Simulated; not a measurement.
# interstitial Cu in Ge: molecular dynamics

Aim: see whether the interstitial stays in its void or moves on. The start is relaxed first. Runs: 140 steps of 3 fs under a Langevin thermostat at 900 K; 160 steps of 3 fs at constant energy, with velocities drawn for 1260 K. The host cell (diamond) has 16 atoms; the extra atom is the last.

Method: DFT PBE, plane waves, PAW, scalar-relativistic, no spin polarisation.

## Step 1: The starting structure

The cell holds 17 atoms (CuGe16): a = 8.004 Å, b = 8.004 Å, c = 8.004 Å, α = 60.00°, β = 60.00°, γ = 60.00°.

Its coordinates follow in the input file.

## Step 2: Preparing the start

input.yaml

```yaml
crystal:
  lattice:
    - [0.0, 5.66, 5.66]
    - [5.66, 0.0, 5.66]
    - [5.66, 5.66, 0.0]
  atoms:
    - { symbol: Ge, position: [0.0, 0.0, 0.0] }
    - { symbol: Ge, position: [0.125, 0.125, 0.125] }
    - { symbol: Ge, position: [0.0, 0.0, 0.5] }
    - { symbol: Ge, position: [0.125, 0.125, 0.625] }
    - { symbol: Ge, position: [0.0, 0.5, 0.0] }
    - { symbol: Ge, position: [0.125, 0.625, 0.125] }
    - { symbol: Ge, position: [0.0, 0.5, 0.5] }
    - { symbol: Ge, position: [0.125, 0.625, 0.625] }
    - { symbol: Ge, position: [0.5, 0.0, 0.0] }
    - { symbol: Ge, position: [0.625, 0.125, 0.125] }
    - { symbol: Ge, position: [0.5, 0.0, 0.5] }
    - { symbol: Ge, position: [0.625, 0.125, 0.625] }
    - { symbol: Ge, position: [0.5, 0.5, 0.0] }
    - { symbol: Ge, position: [0.625, 0.625, 0.125] }
    - { symbol: Ge, position: [0.5, 0.5, 0.5] }
    - { symbol: Ge, position: [0.625, 0.625, 0.625] }
    - { symbol: Cu, position: [0.866453, 0.8758434, 0.379173] }
basis:
  ecutwfc: 420.0
kpoints:
  mp_grid: { grid: [2, 2, 2] }
hamiltonian:
  xc: pbe
  pseudopotentials: { kind: paw, paw: { folder: soft_1 } }
scf:
  occupations: { method: fermi_dirac, width: 0.05 }
  lower_state_search: "off"
relax:
  f_tol: 0.08
  max_steps: 25
  adjacent_minimum: "off"
```

Run with:

```console
dft run input.yaml --threads 2 --pin off --max-ram 5120MiB --backend cpu --events-out ev --progress --plain --runs-dir out
```

Log (excerpt; [...] marks lines left out):

```text
Warning: RAYON_NUM_THREADS=2 ignored (pool sized by the plan → 2); use --threads N
[...]
Pseudopotentials: kind: paw
Pseudopotential: Ge, paw, valence charge 14, recommended cutoff 420 eV (normal), <dir>
Pseudopotential: Cu, paw, valence charge 19, recommended cutoff 420 eV (normal), <dir>
Functional definition: PBE
[...]
Crystal: 17 atoms, lattice volume = 362.643 Å³
Basis set: ecut = 420 eV, 7119 PW (Γ), exchange–correlation on 108×108×108 points (8 copies of the dense FFT grid, shifted against one another)
Bands: 146, of which v1, the nominal top of the filled ones, is band 122 counted from 1 (121 counted from 0)
Symmetry: 1 space group operations
Space group: P1 (ITA 1), of the structure as read, at distance tolerance 7.1e-5 Å
k-points: 8
[...]
relax step   1: F+E_penalty+E_count = -75340.89251782 eV  Δ(F+E_penalty+E_count) = +0.000e0 eV  max|allowed force component| = 4.449e-1 eV/Å  Δτ_max = 0.0000 Å  (7 SCF iters, dr2 threshold 1.00e-4 eV, accepted)
[...]
relax step   3: F+E_penalty+E_count = -75340.95903391 eV  Δ(F+E_penalty+E_count) = -4.174e-3 eV  max|allowed force component| = 3.418e-2 eV/Å  Δτ_max = 0.0163 Å  (8 SCF iters, accepted)
[...]
relax step   4: F+E_penalty+E_count = -75340.96274205 eV  Δ(F+E_penalty+E_count) = -3.708e-3 eV  max|allowed force component| = 4.954e-2 eV/Å  Δτ_max = 0.0324 Å  (8 SCF iters, accepted)
[...]
SCF iter   8: F=-75340.998967 eV  HF=-75340.998967 eV  |F-HF|=1.09e-8  |Δ(HF+E_count)|=   1.25e-7  Δρ=3.85e-6  dr2=5.06e-8  ethr=4.12e-11  ⟨swp⟩=4.0  Hψ=3455  notcnv=0
[...]
```

## Step 3: More of the same log: start relaxed

Output, continued:

```text
relax step   5: F+E_penalty+E_count = -75340.99896663 eV  Δ(F+E_penalty+E_count) = -3.622e-2 eV  max|allowed force component| = 3.428e-1 eV/Å  Δτ_max = 0.1990 Å  (8 SCF iters, accepted)
SCF iter   1: F=—  HF=-75341.080358 eV  |F-HF|=—  |Δ(HF+E_count)|=         —  Δρ=9.63e-3  dr2=1.36e-1  ethr=5.95e-4  ⟨swp⟩=5.0  Hψ=3371  notcnv=0  defer=98
preconditioner: auto → LDOS  [metal: Δε(μ)=0.134 eV  Ē_g=21.856 eV  σ=0.050 eV  W_gap=0.44  n_scr=112 (ndim 8)  ℏωp=29.9 eV  f_vac=0.077  D(μ)=4.00/eV (n_scr^D=14)  β→1.0]
SCF iter   2: F=—  HF=-75341.098916 eV  |F-HF|=—  |Δ(HF+E_count)|=   1.86e-2  Δρ=7.12e-3  dr2=1.18e-1  ethr=5.60e-5  ⟨swp⟩=2.0  Hψ=2407  notcnv=0  defer=105
SCF iter   3: F=—  HF=-75341.112451 eV  |F-HF|=—  |Δ(HF+E_count)|=   1.35e-2  Δρ=9.86e-3  dr2=2.14e-1  ethr=4.86e-5  ⟨swp⟩=2.0  Hψ=2126  notcnv=0  defer=105
SCF iter   4: F=—  HF=-75341.074296 eV  |F-HF|=—  |Δ(HF+E_count)|=   3.82e-2  Δρ=1.73e-3  dr2=6.95e-3  ethr=4.86e-5  ⟨swp⟩=2.0  Hψ=2375  notcnv=0  defer=105
SCF iter   5: F=—  HF=-75341.072797 eV  |F-HF|=—  |Δ(HF+E_count)|=   1.50e-3  Δρ=2.00e-4  dr2=8.47e-5  ethr=2.86e-6  ⟨swp⟩=2.0  Hψ=2033  notcnv=0  defer=105
SCF iter   6: F=-75341.072785 eV  HF=-75341.072786 eV  |F-HF|=7.80e-7  |Δ(HF+E_count)|=   1.09e-5  Δρ=2.42e-5  dr2=2.21e-6  ethr=3.49e-8  ⟨swp⟩=4.0  Hψ=3300  notcnv=0
SCF 6 converged in 6 iterations: F = -75341.072785 eV  dr2 = 2.21e-6
relax step   6: F+E_penalty+E_count = -75341.07278530 eV  Δ(F+E_penalty+E_count) = -7.382e-2 eV  max|allowed force component| = 4.306e-1 eV/Å  Δτ_max = 0.1954 Å  (6 SCF iters, dr2 threshold 1.00e-4 eV, accepted)
SCF iter   1: F=—  HF=-75341.198653 eV  |F-HF|=—  |Δ(HF+E_count)|=         —  Δρ=1.21e-2  dr2=2.35e-1  ethr=6.59e-4  ⟨swp⟩=4.9  Hψ=3412  notcnv=0  defer=108
preconditioner: auto → LDOS  [insulator: Δε(μ)=0.153 eV  Ē_g=21.826 eV  σ=0.050 eV  W_gap=0.50  n_scr=112 (ndim 8)  ℏωp=29.9 eV  f_vac=0.072  D(μ)=3.96/eV (n_scr^D=14)  ε∞_Penn≈2.9  β→1.0]
SCF iter   2: F=—  HF=-75341.236852 eV  |F-HF|=—  |Δ(HF+E_count)|=   3.82e-2  Δρ=1.16e-2  dr2=2.93e-1  ethr=9.68e-5  ⟨swp⟩=2.0  Hψ=2399  notcnv=0  defer=113
SCF iter   3: F=—  HF=-75341.185210 eV  |F-HF|=—  |Δ(HF+E_count)|=   5.16e-2  Δρ=6.19e-3  dr2=8.06e-2  ethr=9.68e-5  ⟨swp⟩=2.0  Hψ=2110  notcnv=0  defer=113
SCF iter   4: F=—  HF=-75341.170271 eV  |F-HF|=—  |Δ(HF+E_count)|=   1.49e-2  Δρ=1.48e-3  dr2=4.97e-3  ethr=3.32e-5  ⟨swp⟩=2.0  Hψ=2328  notcnv=0  defer=113
SCF iter   5: F=—  HF=-75341.169244 eV  |F-HF|=—  |Δ(HF+E_count)|=   1.03e-3  Δρ=1.59e-4  dr2=5.19e-5  ethr=2.04e-6  ⟨swp⟩=2.0  Hψ=2027  notcnv=0  defer=113
SCF iter   6: F=-75341.169241 eV  HF=-75341.169249 eV  |F-HF|=7.67e-6  |Δ(HF+E_count)|=   4.38e-6  Δρ=5.68e-5  dr2=1.08e-5  ethr=2.14e-8  ⟨swp⟩=4.0  Hψ=3212  notcnv=0
SCF 7 converged in 6 iterations: F = -75341.169241 eV  dr2 = 1.08e-5
relax step   7: F+E_penalty+E_count = -75341.16924117 eV  Δ(F+E_penalty+E_count) = -9.646e-2 eV  max|allowed force component| = 2.681e-1 eV/Å  Δτ_max = 0.1939 Å  (6 SCF iters, dr2 threshold 1.00e-4 eV, accepted)
SCF iter   1: F=—  HF=-75341.199717 eV  |F-HF|=—  |Δ(HF+E_count)|=         —  Δρ=5.90e-3  dr2=4.65e-2  ethr=3.11e-4  ⟨swp⟩=4.5  Hψ=2393  notcnv=0  defer=104
preconditioner: auto → LDOS  [insulator: Δε(μ)=0.177 eV  Ē_g=21.839 eV  σ=0.050 eV  W_gap=0.56  n_scr=112 (ndim 8)  ℏωp=29.9 eV  f_vac=0.069  D(μ)=3.85/eV (n_scr^D=14)  ε∞_Penn≈2.9  β→1.0]
SCF iter   2: F=—  HF=-75341.197506 eV  |F-HF|=—  |Δ(HF+E_count)|=   2.21e-3  Δρ=1.45e-3  dr2=9.56e-3  ethr=1.91e-5  ⟨swp⟩=2.0  Hψ=2389  notcnv=0  defer=115
SCF iter   3: F=—  HF=-75341.195305 eV  |F-HF|=—  |Δ(HF+E_count)|=   2.20e-3  Δρ=9.43e-4  dr2=2.89e-3  ethr=3.93e-6  ⟨swp⟩=2.0  Hψ=2051  notcnv=0  defer=115
SCF iter   4: F=—  HF=-75341.194773 eV  |F-HF|=—  |Δ(HF+E_count)|=   5.32e-4  Δρ=4.03e-4  dr2=3.96e-4  ethr=1.19e-6  ⟨swp⟩=2.0  Hψ=2026  notcnv=0  defer=115
SCF iter   5: F=-75341.194668 eV  HF=-75341.194680 eV  |F-HF|=1.24e-5  |Δ(HF+E_count)|=   9.34e-5  Δρ=6.05e-5  dr2=1.67e-5  ethr=1.15e-8  ⟨swp⟩=2.9  Hψ=3544  notcnv=0
SCF 8 converged in 5 iterations: F = -75341.194668 eV  dr2 = 1.67e-5
relax step   8: F+E_penalty+E_count = -75341.19466751 eV  Δ(F+E_penalty+E_count) = -2.543e-2 eV  max|allowed force component| = 6.203e-2 eV/Å  Δτ_max = 0.0968 Å  (5 SCF iters, dr2 threshold 2.78e-5 eV, accepted)
iter 1 solved again at ethr=6.86e-9 eV; its pass at ethr=3.10e-3 eV (dr2=1.67e-5 eV) is discarded
SCF iter   1: F=—  HF=-75341.194690 eV  |F-HF|=—  |Δ(HF+E_count)|=         —  Δρ=6.04e-5  dr2=1.67e-5  ethr=6.86e-9  ⟨swp⟩=1.0  Hψ=2758  notcnv=0  defer=113
preconditioner: auto → LDOS  [insulator: Δε(μ)=0.178 eV  Ē_g=21.837 eV  σ=0.050 eV  W_gap=0.57  n_scr=112 (ndim 8)  ℏωp=29.9 eV  f_vac=0.069  D(μ)=3.87/eV (n_scr^D=14)  ε∞_Penn≈2.9  β→1.0]
SCF iter   2: F=—  HF=-75341.194686 eV  |F-HF|=—  |Δ(HF+E_count)|=   3.58e-6  Δρ=1.04e-4  dr2=3.50e-5  ethr=6.86e-9  ⟨swp⟩=2.1  Hψ=2039  notcnv=0  defer=113
SCF iter   3: F=—  HF=-75341.194679 eV  |F-HF|=—  |Δ(HF+E_count)|=   7.35e-6  Δρ=4.35e-5  dr2=4.12e-6  ethr=6.86e-9  ⟨swp⟩=2.0  Hψ=2032  notcnv=0  defer=113
SCF iter   4: F=—  HF=-75341.194678 eV  |F-HF|=—  |Δ(HF+E_count)|=   7.89e-7  Δρ=4.54e-6  dr2=1.56e-7  ethr=1.69e-9  ⟨swp⟩=2.0  Hψ=2026  notcnv=0  defer=113
SCF iter   5: F=-75341.194678 eV  HF=-75341.194678 eV  |F-HF|=4.92e-9  |Δ(HF+E_count)|=   7.28e-9  Δρ=1.92e-6  dr2=1.51e-8  ethr=4.12e-11  ⟨swp⟩=4.0  Hψ=3371  notcnv=0
SCF 9 converged in 5 iterations: F = -75341.194678 eV  dr2 = 1.51e-8
relax step   9: F+E_penalty+E_count = -75341.19467795 eV  Δ(F+E_penalty+E_count) = -1.044e-5 eV  max|allowed force component| = 6.154e-2 eV/Å  Δτ_max = 0.0000 Å  (5 SCF iters, accepted)
SCF converged after 5 iterations
Free energy (F): -75341.194678 eV
Harris-Foulkes:  -75341.194678 eV  (|F-HF|=4.92e-9)
Internal energy: -75341.161846 eV  (E = F + TS)
E sigma→0 (E₀):  -75341.178262 eV
Entropy (-TS):   -0.032832 eV (-1.931 meV/atom)
Fermi energy:    9.350496 eV
--- Per-component energies (eV) ---
  E_band       = -2756.508576
  E_kinetic    = 1755.820117
  E_local      = -42042.833447  (includes V_loc(G=0)·N_el)
  E_nonlocal   = 4375.192331
  E_hartree    = 19846.878135
  E_xc         = -1218.797371
  E_vxc        = -1135.050830  (∫ρ·V_xc dr)
  E_paw        = -34027.173121  (= ΣΔE_a)
  E_vpaw       = -5403.385877  (= ΣTr[D̂ρ^β])
  E_aug_tail   = 0.001236  (compensation charges beyond the density's cutoff)
  E_ewald      = -24030.249724
  E_smearing   = -0.032832  (= −TS)
  E_closure    = 0.000000  (closes the sum)
  Σ components = -75341.194678   (vs F -75341.194678, Δ=0.00e0)
--- Forces (eV/Å), atoms counted from 1 ---
  atom   1  Ge     0.05340838     0.01725693     0.01754489
  atom   2  Ge    -0.03106332     0.04324573     0.00478623
  atom   3  Ge    -0.02378326    -0.06154399     0.02302136
  atom   4  Ge    -0.02051316     0.01989542     0.01140197
  atom   5  Ge     0.00808898    -0.01362354     0.01554653
  atom   6  Ge     0.03890173     0.03687732    -0.01951788
  atom   7  Ge     0.00489078    -0.02131121     0.04866779
  atom   8  Ge    -0.02511771    -0.04502718    -0.02042362
  atom   9  Ge     0.01417316    -0.01569186     0.00467622
  atom  10  Ge     0.01856885     0.04082357    -0.03921879
  atom  11  Ge    -0.02750433     0.01982847     0.06016630
  atom  12  Ge    -0.02734957    -0.01501080    -0.03152881
  atom  13  Ge    -0.01596128    -0.00890135    -0.00685049
  atom  14  Ge    -0.00404038     0.00885895    -0.01299965
  atom  15  Ge     0.00621875     0.01736490    -0.00627222
  atom  16  Ge     0.01526167    -0.00906377    -0.01110143
  atom  17  Cu     0.01582156    -0.01398265    -0.03787939
  max |Σ_I F_I| component: 1.90e-5 eV/Å
--- Relaxed structure (9 steps of the walk, 9 accepted, 0 SCFs on fresh bases) ---
  F+E_penalty+E_count = -75341.19467795 eV   max|allowed force component| = 6.154e-2 eV/Å
  atoms:
    - { symbol: Ge, position: [0.005144073297272975, -0.01603355653175829, 0.01956570109441182] }
    - { symbol: Ge, position: [0.15547450847146566, 0.10762879721136644, 0.11856539050199152] }
    - { symbol: Ge, position: [0.005475023497697495, -0.01688004488516983, 0.4917648222025581] }
    - { symbol: Ge, position: [0.026025052502945775, 0.15995520795099832, 0.6569799269011106] }
    - { symbol: Ge, position: [0.040967920138491765, 0.4808980165334544, -0.010344062812394472] }
    - { symbol: Ge, position: [0.15867843104229484, 0.6123088591041927, 0.1139521970708075] }
    - { symbol: Ge, position: [0.006052541475857265, 0.5230542915841865, 0.48618453739452056] }
    - { symbol: Ge, position: [0.15949142771434344, 0.6115562547069298, 0.6161752066709534] }
    - { symbol: Ge, position: [0.5308041182129546, -0.015877943227894986, -0.007611099694257467] }
    - { symbol: Ge, position: [0.607356791435205, 0.12422879380530091, 0.1458378864161225] }
    - { symbol: Ge, position: [0.4156040594739876, 0.0297463007394744, 0.5270528484791985] }
    - { symbol: Ge, position: [0.6076672650043056, 0.12352508795711309, 0.6222404502084291] }
    - { symbol: Ge, position: [0.5330973250809463, 0.49386565902722834, -0.009845682886149953] }
    - { symbol: Ge, position: [0.6674971111317116, 0.6119944943569364, 0.10994027855602295] }
    - { symbol: Ge, position: [0.5337389508061383, 0.4931644609084839, 0.4823360587446961] }
    - { symbol: Ge, position: [0.6093381042670094, 0.6498504826705294, 0.6200339970406453] }
    - { symbol: Cu, position: [0.804040296447372, 0.9028582380886282, 0.39634454411133335] }
```

Wall time 78 s (2 threads of Arm Neoverse V2, shared host); peak memory 1 GiB.

The steps of the relaxation:

```tsv
step	energy from step 1 (eV/cell)	largest force component (eV/Å)
1	0.0000	0.4449
2	-0.0623	0.0965
3	-0.0665	0.0342
4	-0.0702	0.0495
5	-0.1064	0.3428
6	-0.1803	0.4306
7	-0.2767	0.2681
8	-0.3022	0.0620
9	-0.3022	0.0615
```

Step 1 is the start. Step 9 solves the same geometry again.

Largest move: Ge4, 0.65 Å.

## Step 4: Run 1

140 steps of 3 fs under a Langevin thermostat at 900 K, from the relaxed start.

input.yaml

```yaml
crystal:
  lattice:
    - [0.0, 5.66, 5.66]
    - [5.66, 0.0, 5.66]
    - [5.66, 5.66, 0.0]
  atoms:
    - { symbol: Ge, position: [0.00514407, -0.01603356, 0.0195657] }
    - { symbol: Ge, position: [0.15547451, 0.1076288, 0.11856539] }
    - { symbol: Ge, position: [0.00547502, -0.01688004, 0.49176482] }
    - { symbol: Ge, position: [0.02602505, 0.15995521, 0.65697993] }
    - { symbol: Ge, position: [0.04096792, 0.48089802, -0.01034406] }
    - { symbol: Ge, position: [0.15867843, 0.61230886, 0.1139522] }
    - { symbol: Ge, position: [0.00605254, 0.52305429, 0.48618454] }
    - { symbol: Ge, position: [0.15949143, 0.61155625, 0.61617521] }
    - { symbol: Ge, position: [0.53080412, -0.01587794, -0.0076111] }
    - { symbol: Ge, position: [0.60735679, 0.12422879, 0.14583789] }
    - { symbol: Ge, position: [0.41560406, 0.0297463, 0.52705285] }
    - { symbol: Ge, position: [0.60766727, 0.12352509, 0.62224045] }
    - { symbol: Ge, position: [0.53309733, 0.49386566, -0.00984568] }
    - { symbol: Ge, position: [0.66749711, 0.61199449, 0.10994028] }
    - { symbol: Ge, position: [0.53373895, 0.49316446, 0.48233606] }
    - { symbol: Ge, position: [0.6093381, 0.64985048, 0.620034] }
    - { symbol: Cu, position: [0.8040403, 0.90285824, 0.39634454] }
basis:
  ecutwfc: 420.0
kpoints:
  mp_grid: { grid: [2, 2, 2] }
hamiltonian:
  xc: pbe
  pseudopotentials: { kind: paw, paw: { folder: soft_1 } }
scf:
  occupations: { method: fermi_dirac, width: 0.05 }
  lower_state_search: "off"
md:
  timestep: 3
  n_steps: 140
  ensemble: nvt_langevin
  temperature: 900.0
  initial_velocities: maxwell_boltzmann
  seed: 824441
  friction: 0.02
```

Run with:

```console
dft run input.yaml --threads 2 --pin off --max-ram 5120MiB --backend cpu --events-out ev --progress --plain --runs-dir out
```

Log (excerpt; [...] marks lines left out):

```text
Warning: md: disabling space-group detection — thermal motion breaks the input geometry's symmetry, so no spatial operation reduces the k-mesh or symmetrises the density; time reversal is kept, so that k and −k are solved as one point where they differ and the mesh holds both, and exact [...]
Warning: RAYON_NUM_THREADS=2 ignored (pool sized by the plan → 2); use --threads N
[...]
[... 4 set-up lines as earlier in the session ...]
[...]
md step    20: t =    60.00 fs  T =   671.8 K  F+E_penalty+E_count = -75340.01903210 eV  E_kin = 1.476137 eV  (8 SCF iters)
[...]
md step    30: t =    90.00 fs  T =   657.2 K  F+E_penalty+E_count = -75340.12372846 eV  E_kin = 1.444065 eV  (8 SCF iters)
[...]
md step    40: t =   120.00 fs  T =   675.7 K  F+E_penalty+E_count = -75339.92626179 eV  E_kin = 1.484739 eV  (8 SCF iters)
md step    41: t =   123.00 fs  T =   533.9 K  F+E_penalty+E_count = -75339.87538071 eV  E_kin = 1.173178 eV  (6 SCF iters)
md step    42: t =   126.00 fs  T =   592.2 K  F+E_penalty+E_count = -75339.83884001 eV  E_kin = 1.301223 eV  (6 SCF iters)
```

## Step 5: More of the same log: dynamics from the start

The log, continued (excerpt; [...] marks lines left out):

```text
md step    43: t =   129.00 fs  T =   587.4 K  F+E_penalty+E_count = -75339.81587119 eV  E_kin = 1.290756 eV  (6 SCF iters)
[...]
md step    67: t =   201.00 fs  T =   676.4 K  F+E_penalty+E_count = -75339.49746498 eV  E_kin = 1.486385 eV  (6 SCF iters)
[...]
md step    91: t =   273.00 fs  T =  1044.4 K  F+E_penalty+E_count = -75339.26067487 eV  E_kin = 2.295022 eV  (6 SCF iters)
[...]
  atom   3  Ge    -1.22385314     0.59727468    -0.05709520
  atom   4  Ge     0.02528425     0.82886452    -0.88799869
  atom   5  Ge     0.29746512     0.56378288     0.02341965
  atom   6  Ge    -0.91124963    -0.47786555     0.51562847
  atom   7  Ge     0.36632234    -1.11575547    -0.46246481
  atom   8  Ge     0.97060589     0.94630111     1.19702419
[...]
--- MD trajectory: 140 steps, t = 0.0 → 420.0 fs ---
  final state: T = 1101.0 K   F+E_penalty+E_count = -75338.91514067 eV   E_kin = 2.419397 eV
```

Run time: 23 min. Hardware: 2 threads of Arm Neoverse V2, shared host; peak memory 1.3 GiB.

## Step 6: The trajectory

One step in 11; energies are changes from step 0; msd is the mean square displacement from the start, the centre of mass held:

```tsv
time (fs)	T (K)	potential energy change (meV/atom)	msd Ge (Å²)	msd Cu (Å²)
0.0	847	0.0	0.000	0.000
33.0	528	44.2	0.015	0.022
66.0	651	72.0	0.031	0.033
99.0	603	58.0	0.047	0.030
132.0	592	81.7	0.067	0.086
165.0	634	57.6	0.072	0.099
198.0	694	93.8	0.094	0.078
231.0	844	108.0	0.116	0.018
264.0	845	113.3	0.121	0.014
297.0	1367	92.5	0.129	0.052
330.0	637	122.0	0.165	0.129
363.0	889	97.8	0.181	0.102
396.0	776	126.5	0.192	0.106
420.0	1101	134.1	0.228	0.161
```

time (fs), T (K) and a bar:
```
      0.0        847 #############
     18.0        507 
     36.0        543 #
     54.0        758 #########
     72.0        732 ########
     90.0        657 ######
    111.0        553 ##
    129.0        587 ###
    147.0        597 ###
    165.0        634 #####
    183.0        779 ##########
    201.0        676 ######
    219.0        709 ########
    237.0       1039 ####################
    255.0       1031 ####################
    273.0       1044 ####################
    291.0       1142 ########################
    309.0       1312 ##############################
    330.0        637 #####
    348.0        770 ##########
    366.0        827 ############
    384.0        743 #########
    402.0        791 ###########
    420.0       1101 ######################
```

Pair distribution over the second half of the run:

```tsv
r (Å)	g Ge–Ge	g Ge–Cu
0.68	0.00	0.00
0.84	0.00	0.00
1.00	0.00	0.00
1.16	0.00	0.00
1.32	0.00	0.00
1.48	0.00	0.00
1.64	0.00	0.00
1.80	0.00	0.00
1.96	0.00	0.00
2.12	0.02	0.18
2.28	0.81	2.06
2.44	3.50	3.37
2.60	2.37	3.24
2.76	0.66	1.93
2.92	0.23	0.99
3.08	0.14	0.96
```

First peaks of g(r) that rise above 1 (not always the tallest), and, where a minimum follows, the mean number of second-named atoms round a first-named one up to the next minimum:

```tsv
pair	peak (Å)	height	minimum (Å)	neighbours
Ge–Ge	2.44	3.5	-	-
Ge–Cu	2.52	3.7	-	-
```

[end of part 1 of 2]
